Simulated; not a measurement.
# CdIn2O2: a trial structure relaxed, part 2 of 3

The task: take a trial cell of CdIn2O2 to zero force and stress.

DFT PBE, scalar-relativistic, plane waves, PAW.

### 4 Rough relaxation on the coarse mesh

Input file input.yaml:

```yaml
crystal:
  lattice:
    - [4.18006207, 0.0, 0.0]
    - [0.0, 4.18006207, 0.0]
    - [0.0, 0.0, 5.8863472]
  atoms:
    - { symbol: Cd, position: [0.0, 0.0, 0.0] }
    - { symbol: In, position: [0.5, 0.5, 0.74497836] }
    - { symbol: In, position: [0.5, 0.5, 0.25502164] }
    - { symbol: O, position: [0.5, 0.5, 0.5] }
    - { symbol: O, position: [0.5, 0.5, 0.0] }
basis:
  ecutwfc: 420
kpoints:
  mp_grid: { grid: [4, 4, 4] }
hamiltonian:
  xc: pbe
scf:
  occupations: { method: gaussian, width: 0.1 }
  lower_state_search: "off"
output:
  forces: true
  stress: true
  eigenvalues: true
relax:
  adjacent_minimum: "off"
  f_tol: 0.04
  max_steps: 70
  cell: { stress_tol: 0.4 }
```

Command:

```console
$ dft run input.yaml --threads 1 --pin off --max-ram 2560MiB --backend cpu --events-out ev --progress --plain --runs-dir out
```

Output:

```text
Warning: RAYON_NUM_THREADS=1 ignored (pool sized by the plan → 1); use --threads N
Engine: dft, x86_64-unknown-linux-gnu
Pseudopotentials: kind: paw
Pseudopotential: Cd, paw, valence charge 20, recommended cutoff 420 eV (normal), Cd.paw
Pseudopotential: In, paw, valence charge 13, recommended cutoff 420 eV (normal), In.paw
Pseudopotential: O, paw, valence charge 6, recommended cutoff 420 eV (normal), O.paw
Functional definition: PBE
  parameter kappa = 0.804
  parameter beta = 0.06672455060314922
  exchange = pbe_x(kappa = kappa, mu = beta*pi^2/3)
  correlation = pbe_c(beta = beta)
Crystal: 5 atoms, lattice volume = 102.852 Å³
Basis set: ecut = 420 eV, 1955 PW (Γ), exchange–correlation on 60×60×80 points (8 copies of the dense FFT grid, shifted against one another)
Bands: 35, of which v1, the nominal top of the filled ones, is band 29 counted from 1 (28 counted from 0)
Symmetry: 16 space group operations
Space group: P4/mmm (ITA 123), of the structure as read, at distance tolerance 4.7e-5 Å
k-points: 18 of 64
Non-local potential: Cd, projectors of the file, l = 0: 3, l = 1: 2, l = 2: 2, l = 3: 1
Non-local potential: In, projectors of the file, l = 0: 2, l = 1: 2, l = 2: 2, l = 3: 2
Non-local potential: O, projectors of the file, l = 0: 2, l = 1: 2, l = 2: 1
PAW form: soft (Blöchl's): semilocal exchange-correlation on the pseudo side does not see the compensation charge
PAW one-centre angular grid: Cd, 590 points (default); XC on 64 Gauss nodes
PAW one-centre angular grid: In, 590 points (default); XC on 64 Gauss nodes
PAW one-centre angular grid: O, 110 points (default); XC on 64 Gauss nodes
Initial density: superposition of atomic densities (neutral atoms: chi_scale 0, normalization atom), corrected by the library's trained network
Initial wavefunctions: pseudopotential atomic-orbital guess
Functional: x = pbe(κ = 0.804, μ = 0.2195149727645171), c = pbe(β = 0.06672455060314922)
SCF iter   1: F=—  HF=-20555.955155 eV  |F-HF|=—  |Δ(HF+E_count)|=         —  Δρ=2.38e-2  dr2=4.32e-1  ethr=1.77e-3  ⟨swp⟩=6.2  Hψ=2891  notcnv=0  defer=1
preconditioner: auto → LDOS  [metal: Δε(μ)=0.065 eV  Ē_g=15.328 eV  σ=0.100 eV  W_gap=0.36  n_scr=28 (ndim 8)  ℏωp=25.2 eV  f_vac=0.099  D(μ)=3.97/eV (n_scr^D=36)  β→1.0]
SCF iter   2: F=—  HF=-20555.822175 eV  |F-HF|=—  |Δ(HF+E_count)|=   1.33e-1  Δρ=9.54e-3  dr2=6.20e-2  ethr=7.45e-4  ⟨swp⟩=2.3  Hψ=1316  notcnv=0  defer=25
SCF iter   3: F=—  HF=-20555.824354 eV  |F-HF|=—  |Δ(HF+E_count)|=   2.18e-3  Δρ=6.57e-3  dr2=4.16e-2  ethr=1.07e-4  ⟨swp⟩=2.0  Hψ=1210  notcnv=0  defer=25
SCF iter   4: F=—  HF=-20555.814432 eV  |F-HF|=—  |Δ(HF+E_count)|=   9.92e-3  Δρ=2.18e-3  dr2=7.49e-3  ethr=7.17e-5  ⟨swp⟩=2.0  Hψ=981  notcnv=0  defer=25
SCF iter   5: F=—  HF=-20555.814268 eV  |F-HF|=—  |Δ(HF+E_count)|=   1.64e-4  Δρ=1.50e-3  dr2=2.01e-3  ethr=1.29e-5  ⟨swp⟩=2.0  Hψ=1016  notcnv=0  defer=25
SCF iter   6: F=—  HF=-20555.813821 eV  |F-HF|=—  |Δ(HF+E_count)|=   4.47e-4  Δρ=3.71e-4  dr2=1.56e-4  ethr=3.46e-6  ⟨swp⟩=2.9  Hψ=1126  notcnv=0  defer=25
SCF iter   7: F=—  HF=-20555.813809 eV  |F-HF|=—  |Δ(HF+E_count)|=   1.15e-5  Δρ=8.55e-5  dr2=8.54e-6  ethr=2.70e-7  ⟨swp⟩=2.0  Hψ=898  notcnv=0  defer=25
SCF iter   8: F=—  HF=-20555.814874 eV  |F-HF|=—  |Δ(HF+E_count)|=   1.06e-3  Δρ=3.29e-5  dr2=4.68e-7  ethr=1.47e-8  ⟨swp⟩=2.6  Hψ=1099  notcnv=0  defer=25
SCF iter   9: F=-20555.814874 eV  HF=-20555.814874 eV  |F-HF|=6.49e-9  |Δ(HF+E_count)|=   2.06e-8  Δρ=5.50e-6  dr2=2.38e-8  ethr=1.72e-10  ⟨swp⟩=10.6  Hψ=3192  notcnv=0
SCF 1 converged in 9 iterations: F = -20555.814874 eV  dr2 = 2.38e-8
relax step   1: F+E_penalty+E_count = -20555.81487383 eV  Δ(F+E_penalty+E_count) = +0.000e0 eV  max|allowed force component| = 1.047e1 eV/Å  Δτ_max = 0.0000 Å  P = +116.884 GPa  Ω = 102.852 Å³  (9 SCF iters, dr2 threshold 1.00e-7 eV, accepted)
[... from here on, the SCF cycles and remarks between the steps are left out ...]
relax step   2: F+E_penalty+E_count = -20564.98584074 eV  Δ(F+E_penalty+E_count) = -9.171e0 eV  max|allowed force component| = 1.315e0 eV/Å  Δτ_max = 0.0225 Å  P = +79.657 GPa  Ω = 108.039 Å³  energy of the carried Pulay correction = -1.976e-2 eV  (8 SCF iters, dr2 threshold 5.00e-7 eV, accepted)
relax step   3: F+E_penalty+E_count = -20571.02234638 eV  Δ(F+E_penalty+E_count) = -6.037e0 eV  max|allowed force component| = 6.492e-1 eV/Å  Δτ_max = 0.0010 Å  P = +53.203 GPa  Ω = 113.189 Å³  energy of the carried Pulay correction = -3.845e-2 eV  (8 SCF iters, dr2 threshold 5.00e-7 eV, accepted)
relax step   4: F+E_penalty+E_count = -20575.03743812 eV  Δ(F+E_penalty+E_count) = -4.015e0 eV  max|allowed force component| = 1.585e-1 eV/Å  Δτ_max = 0.0010 Å  P = +34.540 GPa  Ω = 118.246 Å³  energy of the carried Pulay correction = -5.595e-2 eV  (8 SCF iters, dr2 threshold 5.00e-7 eV, accepted)
relax step   5: F+E_penalty+E_count = -20577.64889410 eV  Δ(F+E_penalty+E_count) = -2.611e0 eV  max|allowed force component| = 8.104e-2 eV/Å  Δτ_max = 0.0001 Å  P = +20.709 GPa  Ω = 123.200 Å³  energy of the carried Pulay correction = -7.235e-2 eV  (8 SCF iters, dr2 threshold 5.00e-7 eV, accepted)
relax step   6: F+E_penalty+E_count = -20579.18105803 eV  Δ(F+E_penalty+E_count) = -1.532e0 eV  max|allowed force component| = 2.131e-1 eV/Å  Δτ_max = 0.0014 Å  P = +10.504 GPa  Ω = 127.399 Å³  energy of the carried Pulay correction = -8.570e-2 eV  (8 SCF iters, dr2 threshold 5.00e-7 eV, accepted)
relax step   7: F+E_penalty+E_count = -20579.92688210 eV  Δ(F+E_penalty+E_count) = -7.458e-1 eV  max|allowed force component| = 3.628e-1 eV/Å  Δτ_max = 0.0030 Å  P = +2.672 GPa  Ω = 128.211 Å³  energy of the carried Pulay correction = -8.823e-2 eV  (7 SCF iters, dr2 threshold 5.00e-7 eV, accepted)
relax step   8: F+E_penalty+E_count = -20580.22622187 eV  Δ(F+E_penalty+E_count) = -2.993e-1 eV  max|allowed force component| = 7.107e-1 eV/Å  Δτ_max = 0.0051 Å  P = +0.035 GPa  Ω = 118.335 Å³  energy of the carried Pulay correction = -5.626e-2 eV  (7 SCF iters, dr2 threshold 5.00e-7 eV, accepted)
relax step   9: F+E_penalty+E_count = -20580.26785811 eV  Δ(F+E_penalty+E_count) = -4.164e-2 eV  max|allowed force component| = 4.375e-1 eV/Å  Δτ_max = 0.0209 Å  P = -0.555 GPa  Ω = 116.631 Å³  energy of the carried Pulay correction = -5.045e-2 eV  (7 SCF iters, dr2 threshold 5.00e-7 eV, accepted)
relax step  10: F+E_penalty+E_count = -20580.41603515 eV  Δ(F+E_penalty+E_count) = -1.482e-1 eV  max|allowed force component| = 3.248e-2 eV/Å  Δτ_max = 0.0087 Å  P = +0.488 GPa  Ω = 105.655 Å³  energy of the carried Pulay correction = -1.080e-2 eV  (8 SCF iters, dr2 threshold 5.00e-7 eV, accepted)
relax step  11: F+E_penalty+E_count = -20580.43734480 eV  Δ(F+E_penalty+E_count) = -2.131e-2 eV  max|allowed force component| = 1.127e-1 eV/Å  Δτ_max = 0.0119 Å  P = +1.454 GPa  Ω = 97.825 Å³  energy of the carried Pulay correction = +2.012e-2 eV  (8 SCF iters, dr2 threshold 5.00e-7 eV, rejected (line search))
relax step  12: F+E_penalty+E_count = -20580.43928305 eV  Δ(F+E_penalty+E_count) = -2.325e-2 eV  max|allowed force component| = 6.398e-3 eV/Å  Δτ_max = 0.0052 Å  P = -0.094 GPa  Ω = 103.128 Å³  energy of the carried Pulay correction = -1.076e-3 eV  (11 SCF iters, accepted)
relax step  13: F+E_penalty+E_count = -20581.24871970 eV  Δ(F+E_penalty+E_count) = -8.094e-1 eV  max|allowed force component| = 3.954e-1 eV/Å  Δτ_max = 0.0000 Å  P = +7.165 GPa  Ω = 103.128 Å³  stress off target by 2.06e1 GPa  SCF on the basis re-selected at this cell (its energy is not comparable with the rows above)  (9 SCF iters)
relax step  14: F+E_penalty+E_count = -20581.46936560 eV  Δ(F+E_penalty+E_count) = -2.206e-1 eV  max|allowed force component| = 4.847e-1 eV/Å  Δτ_max = 0.0112 Å  P = +5.570 GPa  Ω = 101.634 Å³  energy of the carried Pulay correction = +3.321e-3 eV  (7 SCF iters, dr2 threshold 5.00e-7 eV, accepted)
relax step  15: F+E_penalty+E_count = -20581.70794837 eV  Δ(F+E_penalty+E_count) = -2.386e-1 eV  max|allowed force component| = 4.028e-1 eV/Å  Δτ_max = 0.0196 Å  P = +2.840 GPa  Ω = 102.971 Å³  energy of the carried Pulay correction = +1.824e-3 eV  (7 SCF iters, dr2 threshold 5.00e-7 eV, accepted)
relax step  16: F+E_penalty+E_count = -20581.95303469 eV  Δ(F+E_penalty+E_count) = -2.451e-1 eV  max|allowed force component| = 2.492e-1 eV/Å  Δτ_max = 0.0413 Å  P = +2.183 GPa  Ω = 99.333 Å³  energy of the carried Pulay correction = +9.137e-3 eV  (6 SCF iters, dr2 threshold 5.00e-7 eV, accepted)
relax step  17: F+E_penalty+E_count = -20582.09319552 eV  Δ(F+E_penalty+E_count) = -1.402e-1 eV  max|allowed force component| = 3.402e-1 eV/Å  Δτ_max = 0.0333 Å  P = +1.206 GPa  Ω = 98.143 Å³  energy of the carried Pulay correction = +1.206e-2 eV  (7 SCF iters, dr2 threshold 5.00e-7 eV, accepted)
relax step  18: F+E_penalty+E_count = -20582.15177621 eV  Δ(F+E_penalty+E_count) = -5.858e-2 eV  max|allowed force component| = 4.284e-2 eV/Å  Δτ_max = 0.0462 Å  P = +0.181 GPa  Ω = 99.711 Å³  energy of the carried Pulay correction = +1.106e-2 eV  (6 SCF iters, dr2 threshold 5.00e-7 eV, accepted)
relax step  19: F+E_penalty+E_count = -20582.15358995 eV  Δ(F+E_penalty+E_count) = -1.814e-3 eV  max|allowed force component| = 2.648e-2 eV/Å  Δτ_max = 0.0082 Å  P = +0.490 GPa  Ω = 98.836 Å³  energy of the carried Pulay correction = +1.267e-2 eV  (5 SCF iters, dr2 threshold 5.00e-7 eV, accepted)
relax step  20: F+E_penalty+E_count = -20582.15414493 eV  Δ(F+E_penalty+E_count) = -5.550e-4 eV  max|allowed force component| = 5.738e-3 eV/Å  Δτ_max = 0.0015 Å  P = -0.032 GPa  Ω = 99.787 Å³  energy of the carried Pulay correction = +1.123e-2 eV  (5 SCF iters, dr2 threshold 5.00e-7 eV, accepted)
relax step  21: F+E_penalty+E_count = -20582.20850099 eV  Δ(F+E_penalty+E_count) = -5.436e-2 eV  max|allowed force component| = 2.409e-3 eV/Å  Δτ_max = 0.0000 Å  P = +0.715 GPa  Ω = 99.787 Å³  stress off target by 2.20e0 GPa  SCF on the basis re-selected at this cell (its energy is not comparable with the rows above)  (6 SCF iters)
relax step  22: F+E_penalty+E_count = -20582.22714897 eV  Δ(F+E_penalty+E_count) = -1.865e-2 eV  max|allowed force component| = 7.925e-2 eV/Å  Δτ_max = 0.0260 Å  P = +0.030 GPa  Ω = 101.050 Å³  energy of the carried Pulay correction = -1.956e-3 eV  (6 SCF iters, dr2 threshold 5.00e-7 eV, accepted)
relax step  23: F+E_penalty+E_count = -20582.22822773 eV  Δ(F+E_penalty+E_count) = -1.079e-3 eV  max|allowed force component| = 1.654e-4 eV/Å  Δτ_max = 0.0104 Å  P = +0.066 GPa  Ω = 101.372 Å³  energy of the carried Pulay correction = -2.442e-3 eV  (6 SCF iters, dr2 threshold 3.93e-7 eV, accepted)
relax step  24: F+E_penalty+E_count = -20582.23267359 eV  Δ(F+E_penalty+E_count) = -4.446e-3 eV  max|allowed force component| = 1.721e-3 eV/Å  Δτ_max = 0.0000 Å  P = +0.125 GPa  Ω = 101.372 Å³  stress off target by 2.82e-1 GPa  SCF on the basis re-selected at this cell (its energy is not comparable with the rows above)  (5 SCF iters)
basis re-selected at this cell: Δ(F+E_penalty+E_count) = -4.446e-3 eV, ΔP = +0.059 GPa vs the last step (what re-selecting the basis moved, of the pressure what is left beyond the Pulay correction that the steps carried, after the strain that the cell walked since its last selection, with what the two solves' SCF thresholds leave and, on support functions, any second-order correction that the steps lacked; it is no measure of the basis error at this ecutwfc). The dense FFT grid was sized anew with the basis: this SCF ran on 24×24×72 points, the steps before it on 24×24×64, so part of this shift can come from that change (see relax.cell in the input reference). This SCF's stress stands 2.82e-1 GPa from its target on what of the cell is left free (relax.cell.stress_tol is 4.00e-1 GPa) and its largest allowed force component is 1.72e-3 eV/Å (relax.f_tol is 4.00e-2 eV/Å): within both
SCF converged after 5 iterations
Free energy (F): -20582.232674 eV
Harris-Foulkes:  -20582.232674 eV  (|F-HF|=1.42e-10)
Internal energy: -20582.227900 eV  (E = F + TS)
E sigma→0 (E₀):  -20582.230287 eV
Entropy (-TS):   -0.004774 eV (-0.955 meV/atom)
Fermi energy:    8.060467 eV
--- Per-component energies (eV) ---
  E_band       = -589.215214
  E_kinetic    = 1333.547597
  E_local      = -7777.994569  (includes V_loc(G=0)·N_el)
  E_nonlocal   = 866.336157
  E_hartree    = 3405.149361
  E_xc         = -752.056749
  E_vxc        = -604.459045  (∫ρ·V_xc dr)
  E_paw        = -12708.291134  (= ΣΔE_a)
  E_vpaw       = -1216.948461  (= ΣTr[D̂ρ^β])
  E_aug_tail   = 0.004793  (compensation charges beyond the density's cutoff)
  E_ewald      = -4948.923357
  E_smearing   = -0.004774  (= −TS)
  E_closure    = 0.000000  (closes the sum)
  Σ components = -20582.232674   (vs F -20582.232674, Δ=0.00e0)
--- Forces (eV/Å), atoms counted from 1 ---
  atom   1  Cd     0.00000000     0.00000000     0.00000000
  atom   2  In     0.00000000    -0.00000000     0.00172140
  atom   3  In     0.00000000     0.00000000    -0.00172140
  atom   4  O     -0.00000000     0.00000000     0.00000000
  atom   5  O      0.00000000    -0.00000000     0.00000000
  max |Σ_I F_I| component: 3.16e-30 eV/Å
--- Stress (GPa, compression-positive) ---
        0.046251       0.000000      -0.000000
        0.000000       0.046251       0.000000
       -0.000000       0.000000       0.282154
  P = ⅓ Tr σ = 0.1249 GPa (1.249 kbar)
--- Band table (eV; the first three rows and the last of 18) ---
  k-point 0: bands = ["-94.0254", "-55.2424", "-55.0392", "-55.0392", "-10.0318", "-9.3952", "-6.1413", "-6.1395", "-6.0762", "-5.7110", "-5.7105", "-5.6704", "-5.6704", "-5.6392", "-5.6392", "-5.1880", "-0.4337", "-0.1152", "0.0983", "0.0983", "0.3056", "0.7412", "2.6283", "3.7253", "5.0866", "5.0866", "7.2523", "7.2523", "7.3413", "7.5831", "12.6250", "12.6708", "16.0067", "16.0067", "16.3425"]
[... 3 lines left out ...]
--- Relaxed structure (21 steps of the walk, 20 accepted, 3 SCFs on fresh bases) ---
  F+E_penalty+E_count = -20582.23267359 eV   max|allowed force component| = 1.721e-3 eV/Å   (the final SCF, on the basis selected at the relaxed cell)
  cell:  # Å, volume = 101.3721 Å³
    - [3.2536668872648833, -9.042621049533e-34, -5.310456571826464e-33]
    - [-1.2640204929696064e-33, 3.2536668872648837, -2.9206877340540248e-33]
    - [8.370386619880176e-33, -4.112901142978304e-33, 9.575739991184195]
  atoms:
    - { symbol: Cd, position: [2.6422261123614812e-33, 2.192022566201655e-34, 2.9470288058726984e-20] }
    - { symbol: In, position: [0.5, 0.5000000000000001, 0.7085631283051058] }
    - { symbol: In, position: [0.5, 0.5000000000000001, 0.29143687169489446] }
    - { symbol: O, position: [0.5, 0.5000000000000001, 0.5] }
    - { symbol: O, position: [0.5, 0.5000000000000001, 2.947028805872692e-20] }
```

It took 2.3 min on 1 thread of Intel Xeon at 2.70GHz, shared host; peak memory 0.43 GiB.

Relaxation path:

```
step  E - E(step 1) (eV/cell)  largest force component (eV/Å)  pressure (GPa)  volume (Å³)
   1                   0.0000                         10.4743          116.88       102.85
   2                  -9.1710                          1.3150           79.66       108.04
   3                 -15.2075                          0.6492           53.20       113.19
   4                 -19.2226                          0.1585           34.54       118.25
   5                 -21.8340                          0.0810           20.71       123.20
   6                 -23.3662                          0.2131           10.50       127.40
   7                 -24.1120                          0.3628            2.67       128.21
   8                 -24.4113                          0.7107            0.03       118.34
   9                 -24.4530                          0.4375           -0.55       116.63
  10                 -24.6012                          0.0325            0.49       105.65
  11                 -24.6225                          0.1127            1.45        97.83
  12                 -24.6244                          0.0064           -0.09       103.13
  13                 -25.4338                          0.3954            7.16       103.13
  14                 -25.6545                          0.4847            5.57       101.63
  15                 -25.8931                          0.4028            2.84       102.97
  16                 -26.1382                          0.2492            2.18        99.33
  17                 -26.2783                          0.3402            1.21        98.14
  18                 -26.3369                          0.0428            0.18        99.71
  19                 -26.3387                          0.0265            0.49        98.84
  20                 -26.3393                          0.0057           -0.03        99.79
  21                 -26.3936                          0.0024            0.72        99.79
  22                 -26.4123                          0.0793            0.03       101.05
  23                 -26.4134                          0.0002            0.07       101.37
  24                 -26.4178                          0.0017            0.12       101.37
```

Step 1 is the start. Steps 13, 21, 24 each repeat the geometry before them on a plane-wave basis chosen anew, so the energy can jump there without any move. Step 11 was tried and not accepted. The walk judges its steps with a correction for the finite basis (Pulay term) that this column leaves out, so accepted steps can climb here and lower ones be refused.

|  | before | after | change |
| --- | --- | --- | --- |
| a (Å) | 4.180 | 3.254 | -22.2 % |
| b (Å) | 4.180 | 3.254 | -22.2 % |
| c (Å) | 5.886 | 9.576 | +62.7 % |
| volume (Å³/atom) | 20.57 | 20.27 | -1.4 % |
| shortest distance (Å) | 1.442 | 1.997 | +38.5 % |
| space group (0.01 Å) | P4/mmm | P4/mmm | same |

Forces and stress were held to the start's 16 operations: a distortion of lower symmetry was not tested.

### 5 Another rough relaxation

The end of the coarse run is made exact in the group found at a tolerance of 0.06 Å and reduced to its primitive cell.

Input file input.yaml:

```yaml
crystal:
  lattice:
    - [3.2536668873, 0.0, 0.0]
    - [0.0, 3.2536668873, 0.0]
    - [0.0, 0.0, 9.5757399912]
  atoms:
    - { symbol: Cd, position: [0.0, 0.0, 0.0] }
    - { symbol: In, position: [0.5, 0.5, 0.7085631283] }
    - { symbol: In, position: [0.5, 0.5, 0.2914368717] }
    - { symbol: O, position: [0.5, 0.5, 0.5] }
    - { symbol: O, position: [0.5, 0.5, 0.0] }
basis:
  ecutwfc: 420
kpoints:
  mp_grid: { grid: [6, 6, 2] }
hamiltonian:
  xc: pbe
scf:
  occupations: { method: gaussian, width: 0.1 }
  lower_state_search: "off"
output:
  forces: true
  stress: true
  eigenvalues: true
relax:
  adjacent_minimum: "off"
  f_tol: 0.04
  max_steps: 70
  cell: { stress_tol: 0.4 }
```

Command:

```console
$ dft run input.yaml --threads 1 --pin off --max-ram 2560MiB --backend cpu --events-out ev --progress --plain --runs-dir out
```

Output (excerpt; [...] marks lines left out):

```text
[...]
relax step   5: F+E_penalty+E_count = -20582.29871362 eV  Δ(F+E_penalty+E_count) = -1.024e-2 eV  max|allowed force component| = 2.552e-2 eV/Å  Δτ_max = 0.0000 Å  P = +0.207 GPa  Ω = 104.912 Å³  stress off target by 2.85e-1 GPa  SCF on the basis re-selected at this cell (its energy is not [...]
SCF converged after 6 iterations
Free energy (F): -20582.298714 eV
[...]
E sigma→0 (E₀):  -20582.294107 eV
[...]
  cell:  # Å, volume = 104.9120 Å³
    - [3.2244267049916613, -5.375688037131852e-34, 0.0]
    - [-5.375688037131852e-34, 3.2244267049916613, 0.0]
    - [0.0, 0.0, 10.090674542684546]
  atoms:
    - { symbol: Cd, position: [1.826646563283997e-35, 4.115735294487994e-36, 0.0] }
    - { symbol: In, position: [0.5, 0.5, 0.6978911473494109] }
    - { symbol: In, position: [0.5, 0.5, 0.30210885265058895] }
    - { symbol: O, position: [0.5, 0.5, 0.49999999999999994] }
    - { symbol: O, position: [0.5, 0.5, 0.0] }
```

It took 21 s on 1 thread of Intel Xeon at 2.70GHz, shared host; peak memory 0.43 GiB.

### 6 Spin check on a coarse mesh

Input file input.yaml:

```yaml
crystal:
  lattice:
    - [3.224426705, 0.0, 0.0]
    - [0.0, 3.224426705, 0.0]
    - [0.0, 0.0, 10.0906745427]
  atoms:
    - { symbol: Cd, position: [0.0, 0.0, 0.0] }
    - { symbol: In, position: [0.5, 0.5, 0.6978911473] }
    - { symbol: In, position: [0.5, 0.5, 0.3021088527] }
    - { symbol: O, position: [0.5, 0.5, 0.5], spin: 1.0 }
    - { symbol: O, position: [0.5, 0.5, 0.0], spin: 1.0 }
basis:
  ecutwfc: 420
kpoints:
  mp_grid: { grid: [6, 6, 2] }
hamiltonian:
  xc: pbe
scf:
  occupations: { method: gaussian, width: 0.1 }
  lower_state_search: "off"
output:
  forces: true
  stress: true
  eigenvalues: true
  populations: true
magnetization:
  spin_polarized: true
```

Command:

```console
$ dft run input.yaml --threads 1 --pin off --max-ram 2560MiB --backend cpu --events-out ev --progress --plain --runs-dir out
```

Output (excerpt; [...] marks lines left out):

```text
[...]
SCF converged after 19 iterations
Magnetization: 0.0000 μB (29.0000 up, 29.0000 down)
Absolute magnetization: 0.0000 μB (∫|ρ↑−ρ↓|, with the PAW one-centre terms)
Spin contamination: 0.0000 ħ² per cell (⟨S²⟩ above its minimum at these occupations)
[...]
        0.000000       0.167791      -0.000000
       -0.000000      -0.000000       0.284521
  P = ⅓ Tr σ = 0.2067 GPa (2.067 kbar)
--- Band table (eV; the first three rows and the last of 40) ---
[...]
--- Löwdin populations: 5 sites ---
  site symbol       q [e]    m [muB]
     0     Cd     18.5965     0.0000
     1     In     12.7203     0.0000
     2     In     12.7203     0.0000
     3      O      6.6710     0.0000
     4      O      7.0626    -0.0000
  spilling = 0.003954 (of n_electrons = 58.000000)
```

Wall time 13 s (1 thread of Intel Xeon at 2.70GHz, shared host); peak memory 0.46 GiB.

By site:

```tsv
atom	Löwdin electrons
Cd1	18.60
In2	12.72
In3	12.72
O4	6.67
O5	7.06
```

The Löwdin counts miss 0.23 of the 58 electrons, which the atomic orbitals do not span, so they are no charges.

The same cell is solved with trial moments on O. The largest site moment that stays is 0.00 μB and the cell's total 0.00 μB. The workflow keeps spin only above 0.25 μB on a site, so the next run goes without spin.

(Continued in part 3 of 3.)
